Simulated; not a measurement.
**C3H7BO: geometry optimisation**

The runs use an electronic-structure code; RKS PBE-D4/def2-SVP.

## 1. The system as given

SMILES `CB1CCO1`, 12 atoms, charge 0, spin multiplicity 1.

Atoms are counted from 1 here; the program's logs count them from 0.

Bond lengths: C1–B2 1.563 Å, C1–H6 1.112 Å, C1–H7 1.112 Å, C1–H8 1.109 Å, B2–C3 1.601 Å, B2–O5 1.385 Å, C3–C4 1.542 Å, C3–H9 1.108 Å, C3–H10 1.108 Å, C4–O5 1.465 Å, C4–H11 1.111 Å, C4–H12 1.111 Å. Angles: B2–C1–H6 110.7°, B2–C1–H7 110.3°, B2–C1–H8 112.7°, H6–C1–H7 105.7°, H6–C1–H8 108.7°, H7–C1–H8 108.5°, C1–B2–C3 139.2°, C1–B2–O5 126.0°, C3–B2–O5 94.8°, B2–C3–C4 80.4°, B2–C3–H9 117.4°, B2–C3–H10 117.3°, C4–C3–H9 115.5°, C4–C3–H10 115.4°, H9–C3–H10 108.7°, C3–C4–O5 94.1°, C3–C4–H11 116.2°, C3–C4–H12 116.2° and more.

As a file:

```xyz
12
charge 0, multiplicity 1
C    -1.4197    1.3017   -0.2136
B    -0.2996    0.2120   -0.1747
C     0.8015   -0.3572    0.8381
C     1.0750   -1.2657   -0.3780
O     0.0312   -0.6529   -1.2041
H    -1.0004    2.3054    0.0153
H    -2.1776    1.1045    0.5760
H    -1.9369    1.3479   -1.1929
H     0.4389   -0.8749    1.7480
H     1.6308    0.3205    1.1217
H     2.0668   -1.1488   -0.8643
H     0.8670   -2.3478   -0.2377
```

## 2. Relaxation

File input.yaml:

```yaml
crystal:
  periodic: [false, false, false]
  atoms:
    - { symbol: C, position_ang: [-1.419664, 1.301654, -0.213572] }
    - { symbol: B, position_ang: [-0.299603, 0.212047, -0.174739] }
    - { symbol: C, position_ang: [0.801494, -0.357229, 0.838104] }
    - { symbol: C, position_ang: [1.074973, -1.265735, -0.377984] }
    - { symbol: O, position_ang: [0.031152, -0.652891, -1.204088] }
    - { symbol: H, position_ang: [-1.000421, 2.30538, 0.015314] }
    - { symbol: H, position_ang: [-2.177568, 1.104517, 0.576015] }
    - { symbol: H, position_ang: [-1.936936, 1.347882, -1.192902] }
    - { symbol: H, position_ang: [0.438855, -0.874896, 1.748047] }
    - { symbol: H, position_ang: [1.630822, 0.320514, 1.121735] }
    - { symbol: H, position_ang: [2.066805, -1.148824, -0.864268] }
    - { symbol: H, position_ang: [0.866992, -2.34782, -0.237662] }
basis:
  gaussian: { orbitals: def2-SVP }
hamiltonian:
  xc: pbe
  dispersion: d4
output:
  forces: true
relax:
  f_tol: 0.003
  max_steps: 120
```

Launch:

```bash
> dft run input.yaml --threads 1 --pin off --max-ram 2560MiB --backend cpu --events-out ev --progress --plain --runs-dir out
```

**Question.** How long does this run take on 1 thread of Arm Neoverse V1, shared host, and how much memory does it need?

About 23 s, with a peak of 0.13 GiB.
